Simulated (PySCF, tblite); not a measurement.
# C3H7BrO2Si2: geometry, infrared bands and NMR shifts

Wanted: the infrared bands and NMR shifts of C3H7BrO2Si2 (`Br/C=C1\O[SiH2]OC[SiH2]1`), by calculation.

Programs: tblite 0.8.0 and PySCF 2.14.0, with density-fitted response routines of our own. Each step states its level of theory. These are calculated values for one molecule in the gas phase, unless marked as measured. Atoms count from 0, in the outputs and in this text.

## (1) The molecule as given

15 atoms, charge 0, multiplicity 1; geometry from: force field or distance geometry start.

Bonds of the start (Å): Br0–C1 1.86, C1–C2 1.33, C2–O3 1.42, O3–Si4 1.67, Si4–O5 1.68, O5–C6 1.44, C6–Si7 1.90, Si7–C2 1.90, C1–H8 1.10, Si4–H9 1.48, Si4–H10 1.47, C6–H11 1.10, C6–H12 1.11, Si7–H13 1.49, Si7–H14 1.48.

## (2) Geometry optimisation with GFN2-xTB

What the job is given:

```
{"job": {"kind": "relax", "xc": "GFN2-xTB", "basis": "xTB"}, "charge": 0, "multiplicity": 1}
Br     3.617000     1.580600    -0.077300
C      2.468800     0.115800    -0.037700
C      1.144200     0.152700    -0.140900
O      0.501400     1.398500    -0.363500
Si    -1.116800     1.707300    -0.097100
O     -2.036200     0.351000    -0.456400
C     -1.641400    -0.890600     0.152100
Si     0.155600    -1.464300    -0.097500
H      3.032200    -0.814400     0.113200
H     -1.559500     2.833500    -0.955800
H     -1.328200     2.039400     1.322800
H     -2.310100    -1.669400    -0.245700
H     -1.856000    -0.833900     1.242200
H      0.316600    -2.177000    -1.401100
H      0.608000    -2.321200     1.020800
```

Started as:

```bash
> OMP_NUM_THREADS=1 python probes_run.py task.json out
```

This one command runs all jobs of the session in turn.

The log of the run:

```text
step      E/eV     max force
  0    -700.04053    1.602
  1    -700.15214    0.938
  2    -700.20952    0.649
  3    -700.23561    0.448
  4    -700.26452    0.462
  5    -700.27642    0.403
  6    -700.29809    0.332
  7    -700.30938    0.288
  8    -700.32078    0.286
  9    -700.32823    0.255
 10    -700.33425    0.173
 11    -700.33840    0.129
 12    -700.34177    0.154
 13    -700.34456    0.135
 14    -700.34707    0.155
 15    -700.34910    0.107
 16    -700.35106    0.129
 17    -700.35333    0.176
 18    -700.35575    0.185
 19    -700.35779    0.135
 20    -700.35923    0.101
 21    -700.36044    0.138
 22    -700.36211    0.188
 23    -700.36438    0.191
 24    -700.36640    0.115
 25    -700.36764    0.105
 26    -700.36864    0.094
 27    -700.36951    0.102
 28    -700.37020    0.071
 29    -700.37073    0.053
 30    -700.37116    0.057
 31    -700.37166    0.070
 32    -700.37234    0.090
 33    -700.37315    0.080
 34    -700.37380    0.053
 35    -700.37418    0.042
 36    -700.37440    0.040
 37    -700.37460    0.048
 38    -700.37484    0.038
 39    -700.37507    0.036
 40    -700.37530    0.037
 41    -700.37553    0.049
 42    -700.37581    0.059
 43    -700.37616    0.058
 44    -700.37647    0.044
 45    -700.37668    0.042
 46    -700.37684    0.033
 47    -700.37703    0.041
 48    -700.37730    0.053
 49    -700.37767    0.064
 50    -700.37804    0.050
 51    -700.37831    0.034
 52    -700.37850    0.032
 53    -700.37867    0.046
 54    -700.37890    0.060
 55    -700.37925    0.055
 56    -700.37962    0.041
 57    -700.37985    0.032
 58    -700.37995    0.024
 59    -700.38002    0.023
 60    -700.38013    0.025
 61    -700.38033    0.030
 62    -700.38051    0.040
 63    -700.38069    0.047
 64    -700.38088    0.046
 65    -700.38112    0.042
 66    -700.38139    0.043
 67    -700.38159    0.034
 68    -700.38171    0.026
 69    -700.38179    0.026
 70    -700.38190    0.026
 71    -700.38203    0.039
 72    -700.38216    0.034
 73    -700.38224    0.017
 74    -700.38228    0.019
 75    -700.38233    0.021
 76    -700.38240    0.032
 77    -700.38247    0.029
 78    -700.38251    0.014
 79    -700.38253    0.009
```

Step by step: (not every step is listed)

```csv
step,energy from step 0 (eV),largest force (eV/Å)
0,0.0000,1.6018
1,-0.1116,0.9380
2,-0.1690,0.6487
3,-0.1951,0.4480
4,-0.2240,0.4624
5,-0.2359,0.4030
6,-0.2576,0.3318
7,-0.2689,0.2884
8,-0.2803,0.2856
14,-0.3065,0.1550
20,-0.3187,0.1006
26,-0.3281,0.0936
32,-0.3318,0.0900
38,-0.3343,0.0377
44,-0.3359,0.0441
50,-0.3375,0.0501
56,-0.3391,0.0408
62,-0.3400,0.0405
68,-0.3412,0.0263
74,-0.3418,0.0194
75,-0.3418,0.0210
76,-0.3419,0.0316
77,-0.3419,0.0288
78,-0.3420,0.0137
79,-0.3420,0.0085
```

Close pairs (by a distance rule), those that changed most:

```csv
bond,before (Å),after (Å),change (Å)
C2–O3,1.419,1.348,-0.072
Si4–O5,1.677,1.621,-0.057
Si4–H9,1.484,1.450,-0.034
O3–Si4,1.669,1.636,-0.033
Si7–H13,1.494,1.465,-0.030
Br0–C1,1.862,1.889,+0.028
O5–C6,1.438,1.413,-0.025
C1–H8,1.098,1.074,-0.024
```

The end geometry stands in the next job.

## (3) Harmonic vibrations with GFN2-xTB

What the job is given:

```
{"job": {"kind": "ir", "xc": "GFN2-xTB", "basis": "xTB"}, "charge": 0, "multiplicity": 1}
Br     3.523231     1.689179     0.033419
C      2.473657     0.120972    -0.059588
C      1.142168     0.150471    -0.029572
O      0.506509     1.332440     0.092723
Si    -1.082421     1.687309    -0.065952
O     -1.956509     0.342699    -0.299121
C     -1.669687    -0.934143     0.234937
Si     0.130099    -1.451622    -0.148117
H      3.036126    -0.791033    -0.138512
H     -1.301928     2.411478    -1.302563
H     -1.374353     2.355961     1.195963
H     -2.392944    -1.625210    -0.206942
H     -1.857306    -0.922122     1.314509
H      0.225971    -1.966100    -1.516152
H      0.592974    -2.392289     0.873058
```

The log of the run:

```text
mode    cm-1     km/mol
  1      26.3      0.21
  2      66.7      3.71
  3      88.2      1.20
  4     138.2      0.46
  5     146.7      7.93
  6     202.8      0.74
  7     276.6      0.91
  8     338.1     14.36
  9     421.6     16.59
 10     461.2     28.71
 11     521.7     49.26
 12     556.6     21.63
 13     581.9      8.08
 14     592.0    147.27
 15     608.6      1.90
 16     653.7    107.53
 17     665.4     19.08
 18     712.2     13.03
 19     728.5     17.77
 20     737.1    169.85
 21     750.1    133.35
 22     786.7    152.16
 23     795.6    253.69
 24     801.2    401.32
 25     909.3     92.09
 26    1112.3    116.35
 27    1142.8    128.66
 28    1198.6     25.05
 29    1246.2    273.83
 30    1271.3     26.51
 31    1468.5      1.36
 32    1594.1    110.62
 33    2262.5    189.26
 34    2272.6    295.51
 35    2312.7    302.85
 36    2387.5    197.63
 37    2894.0     38.71
 38    2937.2     27.98
 39    3121.8     11.41
```

Which atoms move in the most intense modes:

```csv
cm⁻¹,km/mol,atoms
737,169.8,"H13 46 %, H14 34 %"
796,253.7,"H10 49 %, H9 34 %"
801,401.3,"Si4 33 %, O5 20 %, H9 12 %, C6 10 %"
1246,273.8,"C2 39 %, H8 28 %, O3 24 %"
2262,189.3,H13 94 %
2273,295.5,H14 94 %
2313,302.9,H10 94 %
2388,197.6,H9 94 %
```

## (4) NMR shieldings: PBE0/pcSseg-1

Settings changed since step 3:

```diff
@@ -1,2 +1,2 @@
-{"job": {"kind": "ir", "xc": "GFN2-xTB", "basis": "xTB"}, "charge": 0, "multiplicity": 1}
+{"job": {"kind": "nmr", "xc": "PBE0", "basis": "pcSseg-1"}, "charge": 0, "multiplicity": 1}
 Br     3.523231     1.689179     0.033419
```

Method: GIAO PBE0/pcSseg-1 NMR shielding, non-relativistic, gas phase.

The log of the run:

```text
coarse grid: 63360 points
cycle   1  E = -3420.8450790939  dE =  1.368e-02  |g| = 1.085e+00  |ddm| = 3.845e+00
cycle   2  E = -3420.6447308548  dE =  2.003e-01  |g| = 1.382e+00  |ddm| = 1.935e+00
cycle   3  E = -3420.9663149472  dE = -3.216e-01  |g| = 2.800e-01  |ddm| = 1.518e+00
cycle   4  E = -3420.9786762869  dE = -1.236e-02  |g| = 9.817e-02  |ddm| = 2.862e-01
cycle   5  E = -3420.9805229530  dE = -1.847e-03  |g| = 3.742e-02  |ddm| = 1.084e-01
cycle   6  E = -3420.9808387884  dE = -3.158e-04  |g| = 5.793e-03  |ddm| = 3.236e-02
cycle   7  E = -3420.9808426062  dE = -3.818e-06  |g| = 2.589e-03  |ddm| = 6.609e-03
final grid: 130576 points
cycle   8  E = -3420.9808469287  dE =  2.016e-06  |g| = 4.167e-03  |ddm| = 6.123e-03
cycle   9  E = -3420.9808415050  dE =  5.424e-06  |g| = 6.746e-03  |ddm| = 9.022e-03
cycle  10  E = -3420.9808504072  dE = -8.902e-06  |g| = 2.166e-04  |ddm| = 5.477e-03
cycle  11  E = -3420.9808504185  dE = -1.128e-08  |g| = 3.314e-05  |ddm| = 2.580e-04
cycle  12  E = -3420.9808504187  dE = -1.764e-10  |g| = 8.629e-06  |ddm| = 3.229e-05
converged SCF energy = -3420.9808504187

GIAO shielding tensors (ppm)
atom      isotropic    diamagn.    paramagn.     s11        s22        s33       span
  0 Br    2185.815    3120.824    -935.009   1526.210   2287.700   2743.534   1217.323
  1 C       67.552     253.997    -186.444    -24.817    104.903    122.571    147.387
  2 C       33.383     255.439    -222.055    -73.961     57.432    116.678    190.639
  3 O      195.197     397.312    -202.115     87.614    205.892    292.084    204.471
  4 Si     382.654     880.635    -497.981    351.612    388.880    407.470     55.858
  5 O      326.730     396.235     -69.504    257.806    349.349    373.036    115.230
  6 C      134.707     249.374    -114.667    100.696    113.715    189.709     89.013
  7 Si     414.741     881.208    -466.468    394.011    408.435    441.777     47.766
  8 H       26.227      30.174      -3.947     20.510     26.791     31.380     10.870
  9 H       26.774      29.402      -2.629     22.818     24.708     32.795      9.977
 10 H       26.555      29.407      -2.852     22.537     24.815     32.314      9.777
 11 H       27.295      28.400      -1.106     22.820     26.131     32.932     10.112
 12 H       27.309      29.929      -2.621     22.727     26.156     33.044     10.317
 13 H       27.057      29.242      -2.185     23.423     25.521     32.227      8.804
 14 H       27.388      29.293      -1.906     24.024     25.791     32.348      8.324
```

Wall time 77 s (1 thread of Arm Neoverse N1, shared host); peak memory 0.88 GiB.

The references, computed at this level on geometries of the same kind, shield at (ppm): 1H TMS 31.72, 13C TMS 186.9, 29Si TMS 349.2, 17O H2O 336.1, 79Br HBr 2622. Their shielding less the atom's gives the shift. The references are single molecules in the gas phase, so shifts against H2O, NH3, PH3, H3PO4 or CFCl3 are not on the usual liquid scales and can be off by tens of ppm. Atoms listed in one row are averaged.

```csv
atoms,environment,σ (ppm),δ (ppm),δ scaled to CDCl3
C2,alkene carbon bearing oxygen,33.4,153.5,147.9
C1,β carbon of an enol-ether or enamine type C=C,67.6,119.4,99.7
C6,sp3 CH2 bonded to O and Si,134.7,52.2,49.1
H8,hydrogen on a β carbon of an enol-ether or enamine type C=C,26.23,5.49,5.28
"H9, H10","hydrogen on a silicon bonded to 2 O, in a 6-membered ring",26.66,5.05,–
"H13, H14","hydrogen on a silicon bonded to 2 C, in a 6-membered ring",27.22,4.49,–
"H11, H12",hydrogen on an sp3 CH2 bonded to O and Si,27.30,4.42,4.27
Br0,bromine bonded to C,2186,436,–
O3,"oxygen bonded to C, Si, in a 6-membered ring",195.2,140.9,–
O5,"oxygen bonded to C, Si, in a 6-membered ring",326.7,9.3,–
Si4,"silicon bonded to 2 O, 2 H, in a 6-membered ring",382.7,-33.5,–
Si7,"silicon bonded to 2 C, 2 H, in a 6-membered ring",414.7,-65.6,–
```

The scaled column applies a straight-line fit of computed shieldings to shifts measured in CDCl3, with any fitted terms for Cl, Br or S neighbours (root-mean-square error 0.16 ppm for H, 1.9 ppm for C).

The run also stored atomic charges by several schemes (e):

```csv
atoms,Mulliken,IAO,Hirshfeld,ESP fit
Br0,-0.08,0.02,-0.04,0.01
C1,-0.20,-0.28,-0.09,-0.61
C2,0.01,-0.07,-0.03,0.36
O3,-0.58,-0.58,-0.20,-0.40
Si4,1.01,1.22,0.46,0.76
O5,-0.63,-0.64,-0.23,-0.46
C6,-0.22,-0.32,-0.08,-0.04
Si7,0.65,0.72,0.34,0.33
```

Mayer bond orders: Br0–C1 1.08, C1–C2 1.73, C2–O3 0.98, O3–Si4 0.91, Si4–O5 1.00, O5–C6 0.84, C6–Si7 0.91, Si7–C2 0.84.

Ring of atoms C2, O3, Si4, O5, C6, Si7: NICS(0) -0.4, NICS(1) -0.3, NICS(1)zz 3.8 ppm (means of both faces).

## (5) Summary of results

| quantity | value |
| --- | --- |
| strongest single infrared mode (GFN2-xTB) | 801 cm⁻¹, 401 km/mol |
| zero-point energy (GFN2-xTB) | 56.9 kcal/mol |
| 13C shifts against TMS (PBE0/pcSseg-1) | 153.5, 119.4, 52.2 ppm |
| 1H shifts against TMS (PBE0/pcSseg-1, means over atoms taken as alike) | 5.49, 5.05, 4.49, 4.42 ppm |
| 79Br shifts against HBr (PBE0/pcSseg-1) | 436 ppm |
| 17O shifts against H2O (PBE0/pcSseg-1) | 140.9, 9.3 ppm |
| 29Si shifts against TMS (PBE0/pcSseg-1) | -33.5, -65.6 ppm |

In words: Over 79 steps the energy fell by 0.342 eV; of the close pairs, C2–O3 changed most, 1.419 to 1.348 Å. No mode is imaginary among the 39: a minimum at this level. The strongest single mode, at 801 cm⁻¹, is carried by Si4, O5, H9, C6. Unscaled tight-binding wavenumbers are off by several per cent, some by more. Its intensities can rank the bands wrongly. C1 stands next to heavy halogen, whose spin-orbit shielding this run leaves out, so the computed shift lies too far downfield, most of all for carbon beside Br or I. C2 (alkene carbon bearing oxygen) lies farthest downfield among carbon, at 153.5 ppm; an sp2 carbon further deshielded by the attached heteroatom. The most deshielded hydrogen is H8 (hydrogen on a β carbon of an enol-ether or enamine type C=C), at 5.49 ppm: olefinic region. At PBE0/pcSseg-1: Shielding is most anisotropic at Br0 (span 1217 ppm, paramagnetic term -935 ppm). Spin-orbit coupling is left out, which matters for shieldings and couplings at and beside the heavy atoms.
